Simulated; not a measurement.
# EuBe2: what a guessed cell relaxes into, part 2 of 2

Aim: relax a trial structure of EuBe2 and see where it ends.

DFT PBE, scalar-relativistic, plane waves, PAW. Earlier steps stand in the parts before.

### 4 Relaxation on the finer mesh

The end of the coarse run is made exact in the group found at a tolerance of 0.06 Å and reduced to its primitive cell.

input.yaml

```yaml
crystal:
  lattice:
    - [6.6839921485, 0.0, 0.0]
    - [0.0, 6.6839921485, 0.0]
    - [0.0, 0.0, 6.6839921485]
  atoms:
    - { symbol: Eu, position: [0.0, 0.0, 0.0], spin: 7.62 }
    - { symbol: Eu, position: [0.5, 0.5, 0.5], spin: 7.62 }
    - { symbol: Be, position: [0.75, 0.75, 0.75], spin: 0.3 }
    - { symbol: Be, position: [0.25, 0.25, 0.75], spin: 0.3 }
    - { symbol: Be, position: [0.25, 0.75, 0.25], spin: 0.3 }
    - { symbol: Be, position: [0.75, 0.25, 0.25], spin: 0.3 }
basis:
  ecutwfc: 420
kpoints:
  mp_grid: { grid: [6, 6, 6] }
hamiltonian:
  xc: pbe
scf:
  occupations: { method: gaussian, width: 0.1 }
output:
  forces: true
  stress: true
  eigenvalues: true
  populations: true
magnetization:
  spin_polarized: true
relax:
  adjacent_minimum: "off"
  f_tol: 0.01
  max_steps: 80
  cell: { stress_tol: 0.05 }
```

On the command line:

```bash
$ dft run input.yaml --threads 1 --pin off --max-ram 2560MiB --backend cpu --events-out ev --progress --plain --runs-dir out
```

What it wrote:

```text
Warning: where an SCF of this run starts from atoms to list the orders of its open shells, Eu (sites 0, 1, from 0) starts with 6.32 μB on its 4f shell and 0.68 μB on its 5d shell, in the place of the 7.62 μB that the deck gives it: its open shells can hold no more by Hund's first rule. To start from spheres of the given moment, type scf.initial_density.shell_occupations: []
Warning: RAYON_NUM_THREADS=1 ignored (pool sized by the plan → 1); use --threads N
Eu: projections on atomic orbitals take those of the free atom [Kr 4d10] 4f7 5s2 5p6 5d0 6s2, of charge +0.00 (hamiltonian.pseudopotentials.projection_atoms); the dataset's partial waves leave at most 1.0e-3 of an orbital's norm unspanned inside its sphere
Engine: dft, aarch64-unknown-linux-gnu
Pseudopotentials: kind: paw
Pseudopotential: Eu, paw, valence charge 17, recommended cutoff 420 eV (normal), Eu.paw
Pseudopotential: Be, paw, valence charge 2, recommended cutoff 420 eV (normal), Be.paw
Functional definition: PBE
  parameter kappa = 0.804
  parameter beta = 0.06672455060314922
  exchange = pbe_x(kappa = kappa, mu = beta*pi^2/3)
  correlation = pbe_c(beta = beta)
Crystal: 6 atoms, lattice volume = 298.612 Å³
Basis set: ecut = 420 eV, 5743 PW (Γ), exchange–correlation on 90×90×90 points (8 copies of the dense FFT grid, shifted against one another)
Bands: 36, of which v1, the nominal top of the filled ones, is band 21 counted from 1 (20 counted from 0)
Symmetry: 48 space group operations
Space group: Pn-3m (ITA 224), of the structure as read, at distance tolerance 6.7e-5 Å
Magnetic group: BNS 224.110 (UNI 1612), of the structure as read, at distance tolerance 6.7e-5 Å
k-points: 20 of 216
Non-local potential: Eu, projectors of the file, l = 0: 3, l = 1: 2, l = 2: 2, l = 3: 3
Non-local potential: Be, projectors of the file, l = 0: 2, l = 1: 2, l = 2: 1
PAW form: soft (Blöchl's): semilocal exchange-correlation on the pseudo side does not see the compensation charge
PAW one-centre angular grid: Eu, 590 points (default); XC on 64 Gauss nodes
PAW one-centre angular grid: Be, 110 points (default); XC on 64 Gauss nodes
Initial density: superposition of atomic densities (chi_scale 0.1, normalization cell)
Starting moments: Σ|m| = 16.44 μB on 6 of 6 sites
Initial wavefunctions: pseudopotential atomic-orbital guess
Functional: x = pbe(κ = 0.804, μ = 0.2195149727645171), c = pbe(β = 0.06672455060314922)
SCF iter   1: F=—  HF=-17888.271934 eV  |F-HF|=—  |Δ(HF+E_count)|=         —  Δρ=3.03e-2 (↑3.03e-2 ↓1.14e-2)  dr2=2.83e0  dr2_m=9.77e-1  M=16.357 μB ∫|m|=16.357 μB  β_m=0.30  ethr=3.10e-3  ⟨swp⟩=7.8  Hψ=6830  notcnv=0
Mixer restart at iter 1: flushing history
preconditioner: auto → Kerker (q_TF=auto, 1.968 Å⁻¹)  [metal: Δε(μ)=0.011 eV  Ē_g=3.452 eV  σ=0.100 eV  W_gap=0.06  n_scr=32 (ndim 8)  ℏωp=11.0 eV  f_vac=0.000  D(μ)=16.68/eV (n_scr^D=170)]
spin=Collinear: Kerker preconditioning applied to the charge; magnetization (m = ρ↑ − ρ↓) channel mixes plain (no charge-response kernel on spin).
SCF iter   2: F=—  HF=-17888.979078 eV  |F-HF|=—  |Δ(HF+E_count)|=   7.07e-1  Δρ=1.77e-2 (↑1.77e-2 ↓8.32e-3)  dr2=1.25e0  dr2_m=3.56e-1  M=16.424 μB ∫|m|=16.424 μB  β_m=0.46  ethr=3.10e-3  ⟨swp⟩=3.9  Hψ=3392  notcnv=0  defer=33
SCF iter   3: F=—  HF=-17889.854221 eV  |F-HF|=—  |Δ(HF+E_count)|=   8.75e-1  Δρ=1.01e-2 (↑1.01e-2 ↓3.22e-3)  dr2=4.16e-1  dr2_m=9.64e-2  M=16.835 μB ∫|m|=16.835 μB  β_m=0.57  ethr=2.97e-3  ⟨swp⟩=4.5  Hψ=4114  notcnv=0  defer=38
SCF iter   4: F=—  HF=-17890.408841 eV  |F-HF|=—  |Δ(HF+E_count)|=   5.55e-1  Δρ=3.66e-3 (↑3.66e-3 ↓1.74e-3)  dr2=7.72e-2  dr2_m=7.61e-3  M=17.343 μB ∫|m|=17.343 μB  β_m=0.78  ethr=9.91e-4  ⟨swp⟩=5.4  Hψ=4635  notcnv=0  defer=87
SCF iter   5: F=—  HF=-17890.560984 eV  |F-HF|=—  |Δ(HF+E_count)|=   1.52e-1  Δρ=6.79e-4 (↑6.79e-4 ↓4.16e-4)  dr2=2.12e-3  dr2_m=3.27e-4  M=17.561 μB ∫|m|=17.561 μB  β_m=0.88  ethr=1.84e-4  ⟨swp⟩=4.9  Hψ=4557  notcnv=0  defer=96
SCF iter   6: F=—  HF=-17890.563286 eV  |F-HF|=—  |Δ(HF+E_count)|=   2.30e-3  Δρ=4.81e-4 (↑4.81e-4 ↓1.38e-4)  dr2=6.72e-4  dr2_m=1.90e-4  M=17.554 μB ∫|m|=17.554 μB  β_m=0.94  ethr=5.04e-6  ⟨swp⟩=2.2  Hψ=2188  notcnv=0  defer=91
SCF iter   7: F=—  HF=-17890.564609 eV  |F-HF|=—  |Δ(HF+E_count)|=   1.32e-3  Δρ=6.53e-5 (↑6.53e-5 ↓3.09e-5)  dr2=1.41e-5  dr2_m=4.23e-6  M=17.563 μB ∫|m|=17.563 μB  β_m=0.97  ethr=1.60e-6  ⟨swp⟩=2.5  Hψ=2710  notcnv=0  defer=95
SCF iter   8: F=—  HF=-17890.565080 eV  |F-HF|=—  |Δ(HF+E_count)|=   4.71e-4  Δρ=4.02e-5 (↑4.02e-5 ↓2.36e-5)  dr2=3.41e-5  dr2_m=7.52e-7  M=17.559 μB ∫|m|=17.559 μB  β_m=0.98  ethr=3.35e-8  ⟨swp⟩=3.6  Hψ=3113  notcnv=0  defer=95
SCF iter   9: F=—  HF=-17890.565095 eV  |F-HF|=—  |Δ(HF+E_count)|=   1.52e-5  Δρ=2.69e-5 (↑2.69e-5 ↓1.57e-5)  dr2=1.29e-5  dr2_m=2.76e-7  M=17.557 μB ∫|m|=17.557 μB  β_m=0.99  ethr=3.35e-8  ⟨swp⟩=2.0  Hψ=1973  notcnv=0  defer=95
SCF iter  10: F=—  HF=-17890.565106 eV  |F-HF|=—  |Δ(HF+E_count)|=   1.10e-5  Δρ=1.71e-5 (↑1.71e-5 ↓6.54e-6)  dr2=3.09e-6  dr2_m=1.61e-7  M=17.557 μB ∫|m|=17.557 μB  β_m=1.00  ethr=3.07e-8  ⟨swp⟩=2.5  Hψ=2177  notcnv=0  defer=95
SCF iter  11: F=—  HF=-17890.565108 eV  |F-HF|=—  |Δ(HF+E_count)|=   1.91e-6  Δρ=3.45e-6 (↑3.45e-6 ↓1.86e-6)  dr2=5.48e-8  dr2_m=1.13e-8  M=17.557 μB ∫|m|=17.557 μB  β_m=1.00  ethr=7.36e-9  ⟨swp⟩=2.5  Hψ=2165  notcnv=0  defer=95
SCF iter  12: F=-17890.565108 eV  HF=-17890.565108 eV  |F-HF|=1.67e-8  |Δ(HF+E_count)|=   1.22e-7  Δρ=3.10e-6 (↑3.10e-6 ↓3.93e-7)  dr2=2.06e-8  dr2_m=7.09e-9  M=17.557 μB ∫|m|=17.557 μB  ethr=1.30e-10  ⟨swp⟩=10.4  Hψ=8799  notcnv=0
SCF 1 converged in 12 iterations: F = -17890.565108 eV  dr2 = 2.06e-8
relax step   1: F+E_penalty+E_count = -17890.56510793 eV  Δ(F+E_penalty+E_count) = +0.000e0 eV  max|allowed force component| = 5.011e-18 eV/Å  Δτ_max = 0.0000 Å  P = +0.028 GPa  Ω = 298.612 Å³  (12 SCF iters, dr2 threshold 1.00e-7 eV, accepted)
Initial density: handed on by an earlier stage of this run
Starting moments: Σ|m| = 16.44 μB on 6 of 6 sites; this step starts from the density that it was given
Initial wavefunctions: pseudopotential atomic-orbital guess (no wavefunctions were taken with the density)
iter 1 solved again at ethr=2.24e-6 eV; its pass at ethr=3.10e-3 eV (dr2=9.40e-4 eV) is discarded
SCF iter   1: F=—  HF=-17890.565147 eV  |F-HF|=—  |Δ(HF+E_count)|=         —  Δρ=3.00e-6 (↑3.00e-6 ↓1.24e-6)  dr2=2.62e-8  dr2_m=5.54e-9  M=17.557 μB ∫|m|=17.557 μB  β_m=0.65  ethr=2.24e-6  ⟨swp⟩=4.4  Hψ=11934  notcnv=0
eigensolver tolerance schedule: the retry pair's looser diagonalisation over-reported the residual by 35877.61 of it (diagonalisation noise at an unbounded share of the residual, at the tolerance the schedule requests for it); recorded, not acted on — ethr = c·dr2/N_el stays at c = 1.0e-1
preconditioner: auto → Kerker (q_TF=auto, 1.968 Å⁻¹)  [metal: Δε(μ)=0.016 eV  Ē_g=3.341 eV  σ=0.100 eV  W_gap=0.09  n_scr=32 (ndim 8)  ℏωp=11.0 eV  f_vac=0.000  D(μ)=5.91/eV (n_scr^D=32)]
spin=Collinear: Kerker preconditioning applied to the charge; magnetization (m = ρ↑ − ρ↓) channel mixes plain (no charge-response kernel on spin).
SCF iter   2: F=—  HF=-17890.565108 eV  |F-HF|=—  |Δ(HF+E_count)|=   3.88e-5  Δρ=5.11e-6 (↑5.11e-6 ↓7.60e-7)  dr2=6.50e-8  dr2_m=1.89e-8  M=17.557 μB ∫|m|=17.557 μB  β_m=0.30  ethr=6.24e-11  ⟨swp⟩=4.7  Hψ=4290  notcnv=0
SCF iter   3: F=—  HF=-17890.565108 eV  |F-HF|=—  |Δ(HF+E_count)|=   2.23e-8  Δρ=2.15e-6 (↑2.15e-6 ↓5.04e-7)  dr2=9.33e-9  dr2_m=3.66e-9  M=17.557 μB ∫|m|=17.557 μB  β_m=0.65  ethr=6.24e-11  ⟨swp⟩=2.4  Hψ=2288  notcnv=0
SCF iter   4: F=—  HF=-17890.565108 eV  |F-HF|=—  |Δ(HF+E_count)|=  1.20e-10  Δρ=6.50e-7 (↑6.50e-7 ↓2.56e-7)  dr2=7.49e-10  dr2_m=4.44e-10  M=17.557 μB ∫|m|=17.557 μB  β_m=0.82  ethr=2.22e-11  ⟨swp⟩=2.3  Hψ=2146  notcnv=0
SCF iter   5: F=—  HF=-17890.565108 eV  |F-HF|=—  |Δ(HF+E_count)|=   3.49e-9  Δρ=6.68e-7 (↑6.68e-7 ↓2.44e-7)  dr2=9.69e-10  dr2_m=3.26e-10  M=17.557 μB ∫|m|=17.557 μB  β_m=0.82  ethr=1.78e-12  ⟨swp⟩=3.2  Hψ=2737  notcnv=0
SCF iter   6: F=—  HF=-17890.565108 eV  |F-HF|=—  |Δ(HF+E_count)|=  3.06e-10  Δρ=4.27e-7 (↑4.27e-7 ↓1.60e-7)  dr2=4.15e-10  dr2_m=1.26e-10  M=17.557 μB ∫|m|=17.557 μB  β_m=0.91  ethr=1.78e-12  ⟨swp⟩=2.4  Hψ=1876  notcnv=0
SCF iter   7: F=—  HF=-17890.565108 eV  |F-HF|=—  |Δ(HF+E_count)|=  1.82e-10  Δρ=1.95e-7 (↑1.95e-7 ↓6.18e-8)  dr2=8.61e-11  dr2_m=2.71e-11  M=17.557 μB ∫|m|=17.557 μB  β_m=0.92  ethr=1.00e-12  ⟨swp⟩=2.4  Hψ=1919  notcnv=0
SCF iter   8: F=-17890.565108 eV  HF=-17890.565108 eV  |F-HF|=7.28e-12  |Δ(HF+E_count)|=  2.55e-11  Δρ=9.12e-8 (↑9.12e-8 ↓4.14e-8)  dr2=1.73e-11  dr2_m=3.44e-12  M=17.557 μB ∫|m|=17.557 μB  ethr=1.00e-12  ⟨swp⟩=5.1  Hψ=5361  notcnv=0
SCF 2 converged in 8 iterations: F = -17890.565108 eV  dr2 = 1.73e-11
relax step   2: F+E_penalty+E_count = -17890.56510795 eV  Δ(F+E_penalty+E_count) = -2.178e-8 eV  max|allowed force component| = 1.927e-18 eV/Å  Δτ_max = 0.0000 Å  P = +0.028 GPa  Ω = 298.612 Å³  stress off target by 2.80e-2 GPa  SCF on the basis re-selected at this cell (its energy is not comparable with the rows above)  (8 SCF iters)
basis re-selected at this cell: Δ(F+E_penalty+E_count) = -2.178e-8 eV, ΔP = +0.000 GPa vs the last step (what re-selecting the basis moved, of the pressure what is left beyond the Pulay correction that the steps carried, after the strain that the cell walked since its last selection, with what the two solves' SCF thresholds leave and, on support functions, any second-order correction that the steps lacked; it is no measure of the basis error at this ecutwfc). This SCF's stress stands 2.80e-2 GPa from its target on what of the cell is left free (relax.cell.stress_tol is 5.00e-2 GPa) and its largest allowed force component is 1.93e-18 eV/Å (relax.f_tol is 1.00e-2 eV/Å): within both
SCF converged after 8 iterations
Magnetization: 17.5569 μB (29.7784 up, 12.2216 down)
Absolute magnetization: 17.5569 μB (∫|ρ↑−ρ↓|, with the PAW one-centre terms)
Spin contamination: 0.0131 ħ² per cell (⟨S²⟩ above its minimum at these occupations)
Per-site moments (μB) at R_I (Å): [(6.935453458595765, 1.1938795686049506), (6.935453458595765, 1.1938795686049506), (0.2817923123158008, 1.1938795686049506), (0.2817923123158012, 1.1938795686049506), (0.2817923123158002, 1.1938795686049506), (0.2817923123158015, 1.1938795686049506)]
Free energy (F): -17890.565108 eV
Harris-Foulkes:  -17890.565108 eV  (|F-HF|=7.28e-12)
Internal energy: -17890.535585 eV  (E = F + TS)
E sigma→0 (E₀):  -17890.550346 eV
Entropy (-TS):   -0.029523 eV (-4.921 meV/atom)
Fermi energy:    1.454278 eV
--- Per-component energies (eV) ---
  E_band       = -360.023680
  E_kinetic    = 750.266686
  E_local      = -6277.592490  (includes V_loc(G=0)·N_el)
  E_nonlocal   = 974.808321
  E_hartree    = 2553.760966
  E_xc         = -414.282711
  E_vxc        = -463.525768  (∫ρ·V_xc dr)
  E_paw        = -13015.186381  (= ΣΔE_a)
  E_vpaw       = -451.502312  (= ΣTr[D̂ρ^β])
  E_aug_tail   = -0.000002  (compensation charges beyond the density's cutoff)
  E_ewald      = -2462.309974
  E_smearing   = -0.029523  (= −TS)
  E_closure    = -0.000000  (closes the sum)
  Σ components = -17890.565108   (vs F -17890.565108, Δ=0.00e0)
--- Forces (eV/Å), atoms counted from 1 ---
  atom   1  Eu     0.00000000     0.00000000    -0.00000000
  atom   2  Eu     0.00000000     0.00000000     0.00000000
  atom   3  Be     0.00000000    -0.00000000    -0.00000000
  atom   4  Be     0.00000000    -0.00000000    -0.00000000
  atom   5  Be     0.00000000    -0.00000000    -0.00000000
  atom   6  Be     0.00000000    -0.00000000     0.00000000
  max |Σ_I F_I| component: 2.31e-18 eV/Å
--- Stress (GPa, compression-positive) ---
        0.028025      -0.000000       0.000000
        0.000000       0.028025       0.000000
        0.000000       0.000000       0.028025
  P = ⅓ Tr σ = 0.0280 GPa (0.280 kbar)
--- Band table (eV; the first three rows and the last of 40) ---
  k-point 0 ↑: bands = ["-40.2424", "-40.2424", "-19.0492", "-19.0492", "-19.0492", "-19.0482", "-19.0482", "-19.0482", "-2.7379", "-0.8580", "-0.8580", "-0.8580", "0.1018", "0.7363", "0.7363", "0.8736", "0.8736", "0.8736", "0.8779", "0.8779", "0.8779", "0.9267", "0.9309", "0.9309", "0.9309", "0.9677", "0.9677", "0.9677", "1.0701", "1.6222", "1.6222", "1.6222", "3.0926", "3.0926", "3.0926", "3.3341"]
  k-point 1 ↑: bands = ["-40.2424", "-40.2424", "-19.0492", "-19.0492", "-19.0492", "-19.0483", "-19.0482", "-19.0482", "-2.6558", "-1.1000", "-0.8634", "-0.8634", "0.2432", "0.7848", "0.8193", "0.8670", "0.8749", "0.8749", "0.8768", "0.8822", "0.8822", "0.9256", "0.9292", "0.9292", "0.9608", "0.9663", "0.9663", "1.0160", "1.0665", "1.5461", "1.6221", "1.6221", "2.6358", "2.7947", "2.7947", "2.9695"]
  k-point 2 ↑: bands = ["-40.2424", "-40.2424", "-19.0491", "-19.0491", "-19.0491", "-19.0486", "-19.0482", "-19.0482", "-2.4160", "-1.5706", "-0.8741", "-0.8741", "0.5078", "0.8388", "0.8466", "0.8734", "0.8767", "0.8767", "0.8908", "0.8939", "0.8939", "0.9217", "0.9238", "0.9238", "0.9637", "0.9637", "1.0752", "1.1325", "1.2803", "1.3555", "1.6129", "1.6129", "2.0061", "2.3561", "2.5993", "2.5993"]
  k-point 19 ↓: bands = ["-37.0462", "-37.0461", "-16.5908", "-16.5908", "-16.5908", "-16.5896", "-16.5896", "-16.5896", "-0.7845", "-0.5452", "-0.5452", "-0.5452", "0.8379", "1.5218", "1.5218", "1.5218", "2.7619", "2.7619", "2.7619", "3.1827", "3.1827", "4.2887", "4.2887", "4.2887", "4.6405", "4.6405", "5.3394", "5.3394", "5.3394", "5.4860", "5.5993", "5.5993", "5.5993", "5.6223", "5.6223", "5.6223"]
--- Relaxed structure (1 steps of the walk, 1 accepted, 1 SCFs on fresh bases) ---
  F+E_penalty+E_count = -17890.56510795 eV   max|allowed force component| = 1.927e-18 eV/Å   (the final SCF, on the basis selected at the relaxed cell)
  cell:  # Å, volume = 298.6124 Å³
    - [6.6839921485, 0.0, 0.0]
    - [0.0, 6.6839921485, 0.0]
    - [0.0, 0.0, 6.6839921485]
  atoms:
    - { symbol: Eu, position: [0.0, 0.0, 0.0] }
    - { symbol: Eu, position: [0.5, 0.5, 0.5] }
    - { symbol: Be, position: [0.75, 0.75, 0.75] }
    - { symbol: Be, position: [0.25, 0.25, 0.75] }
    - { symbol: Be, position: [0.25, 0.75, 0.25] }
    - { symbol: Be, position: [0.75, 0.25, 0.25] }
--- Löwdin populations: 6 sites ---
  site symbol       q [e]    m [muB]
     0     Eu     17.5389     8.1990
     1     Eu     17.5389     8.1990
     2     Be      1.4246     0.0202
     3     Be      1.4246     0.0202
     4     Be      1.4246     0.0202
     5     Be      1.4246     0.0202
  spilling = 0.029144 (of n_electrons = 42.000000)
```

Run time: 69 s. Hardware: 1 thread of Arm Neoverse V2, shared host; peak memory 0.7 GiB.

The steps of the relaxation:

| step | E - E(step 1) (eV/cell) | largest force component (eV/Å) | pressure (GPa) | volume (Å³) |
| --- | --- | --- | --- | --- |
| 1 | 0.0000 | 0.0000 | 0.03 | 298.61 |
| 2 | 0.0000 | 0.0000 | 0.03 | 298.61 |

Step 1 is the start. Step 2 repeats the geometry before it on a plane-wave basis chosen anew for that cell, so its energy need not be comparable with the rows above.

|  | before | after | change |
| --- | --- | --- | --- |
| a (Å) | 6.684 | 6.684 | 0.0 % |
| b (Å) | 6.684 | 6.684 | 0.0 % |
| c (Å) | 6.684 | 6.684 | 0.0 % |
| volume (Å³/atom) | 49.77 | 49.77 | 0.0 % |
| shortest distance (Å) | 2.894 | 2.894 | 0.0 % |
| space group (0.01 Å) | Pn-3m | Pn-3m | same |

The run keeps the 48 symmetry operations of the start, so it could not have lowered the symmetry.

By site:

```csv
atom,moment in the atom's sphere (μB),Löwdin electrons
Eu1,6.94,17.54
Eu2,6.94,17.54
Be3,0.28,1.42
Be4,0.28,1.42
Be5,0.28,1.42
Be6,0.28,1.42
```

The Löwdin counts miss 1.22 of the 42 electrons, which the atomic orbitals do not span, so they are no charges.

### 5 What came out

This closing draws on all 2 parts. Changes of volume or cell count from the first structure of part 1.

| quantity | value |
| --- | --- |
| symmetry at the end (tolerance 0.05 Å) | space group Pn-3m (No. 224) |
| conventional cell | a = 6.684 Å, b = 6.684 Å, c = 6.684 Å, α = 90.00°, β = 90.00°, γ = 90.00° |
| volume | 49.77 Å³/atom |
| energy over the elements | +2.24 eV/atom |
| gap on the mesh | none (metal) |
| total moment | 17.56 μB/cell |

The space group Pn-3m (No. 224) is kept, and the volume per atom grows by 201.2 % from the first guess. With a positive formation energy it can't be a ground state. No finished test with a distortion of lower symmetry is shown, so the end may be a saddle point. Spin-orbit coupling is left out for Eu. The open f shell has no Hubbard U here, which places its levels poorly. Other magnetic orders were not searched.
